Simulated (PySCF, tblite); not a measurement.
**C₅H₅GeNO: geometry, infrared bands and NMR shifts**

What infrared bands and NMR shifts should C₅H₅GeNO (`C#CC#[C][GeH2][NH]C=O`) show?

The runs use tblite 0.8.0 and PySCF 2.14.0, with density-fitted response routines of our own; the level of theory stands in each step. All values are computed, except where a source is named. Atoms are numbered from 0 throughout.

**1. The starting structure**

13 atoms, charge 0, multiplicity 1; geometry from: force field or distance geometry start.

Bonds of the start (Å): C0–C1 1.22, C1–C2 1.40, C2–C3 1.23, C3–Ge4 1.91, Ge4–N5 1.87, N5–C6 1.44, C6–O7 1.27, C0–H8 1.07, Ge4–H9 1.54, Ge4–H10 1.56, N5–H11 1.06, C6–H12 1.10.

**2. Geometry optimisation with GFN2-xTB**

The job: settings as JSON, then the geometry in Å.

```
{"job": {"kind": "relax", "xc": "GFN2-xTB", "basis": "xTB"}, "charge": 0, "multiplicity": 1}
C      4.770700     0.130600    -0.172200
C      3.568800    -0.066600    -0.085100
C      2.190600    -0.308800     0.037500
C      0.984000    -0.518600     0.116800
Ge    -0.888800    -0.856500     0.248000
N     -1.818000     0.726200    -0.134900
C     -3.253600     0.782900    -0.122500
O     -3.923500    -0.258900     0.155200
H      5.821200     0.300500    -0.268300
H     -1.241100    -1.922800    -0.805600
H     -1.185600    -1.333000     1.702600
H     -1.255100     1.596700    -0.356300
H     -3.774000     1.728700    -0.332900
```

Started as:

```sh
$ OMP_NUM_THREADS=1 python probes_run.py task.json out
```

The driver reads the jobs from task.json and runs them one after another.

Output:

```text
step      E/eV     max force
  0    -599.01737    4.415
  1    -599.27220    4.283
  2    -599.41054    1.138
  3    -599.44306    1.877
  4    -599.49595    0.906
  5    -599.52235    1.041
  6    -599.55585    1.079
  7    -599.57833    0.501
  8    -599.58998    0.378
  9    -599.60331    0.468
 10    -599.60971    0.412
 11    -599.61572    0.300
 12    -599.62268    0.355
 13    -599.63346    0.485
 14    -599.64546    0.376
 15    -599.65372    0.224
 16    -599.65845    0.194
 17    -599.66218    0.203
 18    -599.66542    0.236
 19    -599.66876    0.223
 20    -599.67091    0.113
 21    -599.67194    0.098
 22    -599.67257    0.084
 23    -599.67331    0.126
 24    -599.67422    0.136
 25    -599.67508    0.098
 26    -599.67555    0.065
 27    -599.67571    0.028
 28    -599.67578    0.024
 29    -599.67585    0.029
 30    -599.67596    0.042
 31    -599.67612    0.045
 32    -599.67630    0.038
 33    -599.67645    0.036
 34    -599.67652    0.019
 35    -599.67655    0.017
 36    -599.67657    0.015
 37    -599.67661    0.025
 38    -599.67668    0.033
 39    -599.67676    0.035
 40    -599.67683    0.023
 41    -599.67685    0.009
```

Hardware: 1 thread of Arm Neoverse N1, shared host.

The steps of the relaxation: (not every step is listed)

| step | energy from step 0 (eV) | largest force (eV/Å) |
| --- | --- | --- |
| 0 | 0.0000 | 4.4148 |
| 1 | -0.2548 | 4.2829 |
| 2 | -0.3932 | 1.1382 |
| 3 | -0.4257 | 1.8774 |
| 4 | -0.4786 | 0.9061 |
| 5 | -0.5050 | 1.0415 |
| 6 | -0.5385 | 1.0788 |
| 7 | -0.5610 | 0.5010 |
| 8 | -0.5726 | 0.3784 |
| 10 | -0.5923 | 0.4118 |
| 12 | -0.6053 | 0.3549 |
| 14 | -0.6281 | 0.3764 |
| 16 | -0.6411 | 0.1936 |
| 18 | -0.6481 | 0.2357 |
| 20 | -0.6535 | 0.1134 |
| 22 | -0.6552 | 0.0836 |
| 24 | -0.6568 | 0.1355 |
| 26 | -0.6582 | 0.0652 |
| 28 | -0.6584 | 0.0236 |
| 30 | -0.6586 | 0.0417 |
| 32 | -0.6589 | 0.0379 |
| 34 | -0.6591 | 0.0187 |
| 36 | -0.6592 | 0.0153 |
| 37 | -0.6592 | 0.0246 |
| 38 | -0.6593 | 0.0333 |
| 39 | -0.6594 | 0.0350 |
| 40 | -0.6595 | 0.0231 |
| 41 | -0.6595 | 0.0093 |

Close pairs (by a distance rule), those that changed most:

| bond | before (Å) | after (Å) | change (Å) |
| --- | --- | --- | --- |
| N5–C6 | 1.437 | 1.334 | -0.103 |
| Ge4–H10 | 1.559 | 1.492 | -0.067 |
| C6–O7 | 1.269 | 1.213 | -0.056 |
| N5–H11 | 1.060 | 1.008 | -0.052 |
| Ge4–H9 | 1.540 | 1.492 | -0.048 |
| C1–C2 | 1.405 | 1.358 | -0.046 |
| C0–H8 | 1.068 | 1.048 | -0.020 |
| C0–C1 | 1.221 | 1.205 | -0.016 |

The final coordinates are the input of the step that follows.

**3. Vibrational analysis with GFN2-xTB**

The job: settings as JSON, then the geometry in Å.

```
{"job": {"kind": "ir", "xc": "GFN2-xTB", "basis": "xTB"}, "charge": 0, "multiplicity": 1}
C      4.635419     0.124255    -0.168006
C      3.449671    -0.071335    -0.078794
C      2.113800    -0.297084     0.018728
C      0.917927    -0.489265     0.105077
Ge    -0.937255    -0.863560     0.246194
N     -1.713196     0.788133    -0.146116
C     -3.042373     0.689044    -0.093376
O     -3.561954    -0.372296     0.179788
H      5.667059     0.293920    -0.246362
H     -1.348098    -1.837756    -0.806045
H     -1.289147    -1.228800     1.649247
H     -1.271326     1.665614    -0.370766
H     -3.624914     1.599615    -0.307296
```

Output:

```text
mode    cm-1     km/mol
  1      47.4      1.00
  2      55.1      4.94
  3     124.0      5.10
  4     144.6     18.20
  5     160.6     22.14
  6     232.6      0.88
  7     266.8     10.06
  8     276.1     37.32
  9     374.8     44.77
 10     398.8      0.81
 11     401.3      0.70
 12     480.8    196.42
 13     483.3     37.82
 14     543.3      5.54
 15     639.8     11.57
 16     642.6     76.21
 17     646.6      3.03
 18     652.6    210.90
 19     759.3     69.76
 20     790.1     97.91
 21     937.6      4.97
 22    1027.4     22.30
 23    1116.2      1.28
 24    1302.9    111.38
 25    1365.6    241.05
 26    1703.0    490.91
 27    2029.8    160.87
 28    2069.9    405.99
 29    2185.6     14.60
 30    2271.3     45.60
 31    2814.6    191.12
 32    3403.1     12.74
 33    3443.7      1.30
```

The strongest bands and the atoms that carry them (share of the mass-weighted mode):

| cm⁻¹ | km/mol | atoms |
| --- | --- | --- |
| 481 | 196.4 | H10 34 %, H9 34 %, N5 11 % |
| 653 | 210.9 | H9 39 %, H10 35 % |
| 1303 | 111.4 | H12 55 %, N5 27 %, H11 11 % |
| 1366 | 241.1 | C6 34 %, H12 31 %, N5 22 %, O7 10 % |
| 1703 | 490.9 | C6 62 %, O7 35 % |
| 2030 | 160.9 | H10 52 %, H9 47 % |
| 2070 | 406.0 | H9 51 %, H10 47 % |
| 2815 | 191.1 | H12 94 % |

**4. Shielding tensors: PBE0/pcSseg-1**

The job, as its differences from that of step 3:

```diff
@@ -1,2 +1,2 @@
-{"job": {"kind": "ir", "xc": "GFN2-xTB", "basis": "xTB"}, "charge": 0, "multiplicity": 1}
+{"job": {"kind": "nmr", "xc": "PBE0", "basis": "pcSseg-1"}, "charge": 0, "multiplicity": 1}
 C      4.635419     0.124255    -0.168006
```

Level: GIAO PBE0/pcSseg-1 NMR shielding, non-relativistic, gas phase.

Output:

```text
coarse grid: 55976 points
cycle   1  E = -2399.3304590615  dE =  7.358e-01  |g| = 1.206e+00  |ddm| = 3.994e+00
cycle   2  E = -2398.8263147072  dE =  5.041e-01  |g| = 1.959e+00  |ddm| = 3.290e+00
cycle   3  E = -2399.4705996659  dE = -6.443e-01  |g| = 5.095e-01  |ddm| = 2.825e+00
cycle   4  E = -2399.5161283645  dE = -4.553e-02  |g| = 1.097e-01  |ddm| = 4.303e-01
cycle   5  E = -2399.5171995170  dE = -1.071e-03  |g| = 6.279e-02  |ddm| = 1.059e-01
cycle   6  E = -2399.5180491744  dE = -8.497e-04  |g| = 2.224e-02  |ddm| = 5.976e-02
cycle   7  E = -2399.5181713747  dE = -1.222e-04  |g| = 7.429e-03  |ddm| = 2.092e-02
cycle   8  E = -2399.5181835541  dE = -1.218e-05  |g| = 1.340e-03  |ddm| = 6.175e-03
cycle   9  E = -2399.5181839005  dE = -3.464e-07  |g| = 3.521e-04  |ddm| = 1.548e-03
final grid: 118144 points
cycle  10  E = -2399.5181843958  dE =  4.048e-08  |g| = 6.948e-04  |ddm| = 1.670e-03
cycle  11  E = -2399.5181840196  dE =  3.762e-07  |g| = 1.478e-03  |ddm| = 1.807e-03
cycle  12  E = -2399.5181845028  dE = -4.832e-07  |g| = 9.825e-05  |ddm| = 1.252e-03
cycle  13  E = -2399.5181845050  dE = -2.150e-09  |g| = 3.443e-05  |ddm| = 9.755e-05
cycle  14  E = -2399.5181845053  dE = -3.147e-10  |g| = 7.434e-06  |ddm| = 3.062e-05
converged SCF energy = -2399.5181845053

GIAO shielding tensors (ppm)
atom      isotropic    diamagn.    paramagn.     s11        s22        s33       span
  0 C      113.165     264.103    -150.939     34.198     36.374    268.921    234.723
  1 C      113.072     245.560    -132.488     24.166     24.631    290.418    266.252
  2 C       86.337     246.970    -160.632     -3.648     -1.057    263.716    267.364
  3 C      104.795     271.842    -167.047      6.638     10.489    297.258    290.619
  4 Ge    1498.656    2755.378   -1256.722   1408.017   1528.798   1559.152    151.134
  5 N      139.132     328.728    -189.596     33.491    138.322    245.584    212.093
  6 C       17.546     243.448    -225.901    -65.782     19.095     99.325    165.107
  7 O      -97.546     403.329    -500.875   -351.429   -212.663    271.452    622.881
  8 H       30.384      34.472      -4.088     24.958     25.006     41.186     16.228
  9 H       26.483      28.526      -2.043     19.413     21.904     38.132     18.719
 10 H       26.492      28.496      -2.003     19.429     21.886     38.162     18.733
 11 H       27.102      34.323      -7.221     21.928     26.915     32.463     10.535
 12 H       23.291      24.213      -0.922     19.738     22.268     27.867      8.129
```

Wall time 52 s (1 thread of Arm Neoverse N1, shared host); peak memory 0.96 GiB.

Shifts follow as δ = σ(reference) − σ, with reference shieldings (ppm) from runs at the same level and on the same kind of geometry: ¹H TMS 31.72, ¹³C TMS 186.9, ¹⁵N NH3 267.7, ¹⁷O H2O 336.1, ⁷³Ge GeMe4 1331. The references are single molecules in the gas phase, so shifts against H2O, NH3, PH3, H3PO4 or CFCl3 are not on the usual liquid scales and can be off by tens of ppm. Atoms listed in one row are averaged.

| atoms | environment | σ (ppm) | δ (ppm) |
| --- | --- | --- | --- |
| C6 | amide carbonyl carbon | 17.5 | 169.4 |
| C2 | alkyne carbon | 86.3 | 100.6 |
| C3 | alkyne carbon | 104.8 | 82.1 |
| C1 | alkyne carbon | 113.1 | 73.9 |
| C0 | terminal alkyne carbon | 113.2 | 73.8 |
| H12 | hydrogen on an amide carbonyl carbon | 23.29 | 8.43 |
| H9, H10 | hydrogen on a germanium bonded to C, N | 26.49 | 5.23 |
| H11 | hydrogen on an amide-type nitrogen | 27.10 | 4.61 |
| H8 | hydrogen on a terminal alkyne carbon | 30.38 | 1.33 |
| Ge4 | germanium bonded to C, N, 2 H | 1499 | -168 |
| N5 | amide-type nitrogen | 139.1 | 128.6 |
| O7 | amide-type carbonyl oxygen | -97.5 | 433.6 |

The run also stored atomic charges by several schemes (e):

| atoms | Mulliken | IAO | Hirshfeld | ESP fit |
| --- | --- | --- | --- | --- |
| C0 | -0.39 | -0.18 | -0.06 | -0.35 |
| C1 | 0.24 | -0.03 | -0.04 | 0.01 |
| C2 | 0.17 | -0.02 | -0.03 | 0.14 |
| C3 | -0.44 | -0.30 | -0.14 | -0.38 |
| Ge4 | 0.72 | 0.81 | 0.41 | 0.58 |
| N5 | -0.67 | -0.57 | -0.20 | -0.58 |
| C6 | 0.43 | 0.31 | 0.13 | 0.46 |
| O7 | -0.46 | -0.49 | -0.27 | -0.51 |

Mayer bond orders: C0–C1 2.22, C1–C2 0.89, C2–C3 2.33, C3–Ge4 0.83, Ge4–N5 0.71, N5–C6 1.21, C6–O7 1.79.

**5. Results**

| quantity | value |
| --- | --- |
| strongest single infrared mode (GFN2-xTB) | 1703 cm⁻¹, 491 km/mol |
| zero-point energy (GFN2-xTB) | 48.3 kcal/mol |
| ¹³C shifts against TMS (PBE0/pcSseg-1) | 169.4, 100.6, 82.1, 73.9, 73.8 ppm |
| ¹H shifts against TMS (PBE0/pcSseg-1, means over atoms taken as alike) | 8.43, 5.23, 4.61, 1.33 ppm |
| ⁷³Ge shifts against GeMe4 (PBE0/pcSseg-1) | -168 ppm |
| ¹⁵N shifts against NH3 (PBE0/pcSseg-1) | 128.6 ppm |
| ¹⁷O shifts against H2O (PBE0/pcSseg-1) | 433.6 ppm |

In words: The optimisation took 41 steps and gained 0.659 eV; among the close pairs (by a distance rule), N5–C6 changed most, from 1.437 to 1.334 Å. All 33 modes are real, so the xTB geometry is a minimum. The strongest single mode, at 1703 cm⁻¹, moves mainly C6 and O7. GFN2-xTB is a fitted tight-binding method: band positions and strengths are rough. Its intensities can rank the bands wrongly. The most deshielded carbon is C6 (amide carbonyl carbon), at 169.4 ppm: it is a carbonyl in resonance with an O or N lone pair, the region of acids, esters and amides. At PBE0/pcSseg-1: The largest span, 623 ppm, is at O7, where the paramagnetic term is -501 ppm. Spin-orbit coupling is left out, which matters for shieldings and couplings at and beside the heavy atoms.
